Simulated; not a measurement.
# MoW5: from a guess to a relaxed structure, part 4 of 4

Aim: relax a trial structure of MoW5 and see where it ends.

DFT PBE, scalar-relativistic, plane waves, PAW. The steps go on from the part before.

### 6 Results

What follows sums up all 4 parts. Changes of volume or cell count from the first structure of part 1.

```
                              quantity                                                                        value
symmetry at the end (tolerance 0.05 Å)                                                  space group P-3m1 (No. 164)
                     conventional cell  a = 2.792 Å, b = 2.792 Å, c = 14.604 Å, α = 90.00°, β = 90.00°, γ = 120.00°
                                volume                                                                16.44 Å³/atom
              energy over the elements                                                                +0.46 eV/atom
                       gap on the mesh                                                                 none (metal)
```

What this shows: The space group P-3m1 (No. 164) is kept, and the volume per atom shrinks by 5.8 % from the first guess. The formation energy is positive, so the separate elements lie lower. No finished test with a distortion of lower symmetry is shown, so the end may be a saddle point. The runs treat W without spin-orbit coupling. Other magnetic orders were not searched.

Wall times with 6 atoms in the input, where recorded: PBE single point (2 runs), 6.5 to 25 s each; PBE cell relaxation (2 runs), 95 s to 7 min each. They ran on one thread of AMD EPYC (Zen 3). Launch command: `dft run input.yaml --threads 1 --pin off --max-ram 2560MiB --backend cpu --events-out ev --progress --plain --runs-dir out`. This isn't a like-for-like benchmark. The hosts were shared with other jobs. The program was a development build.
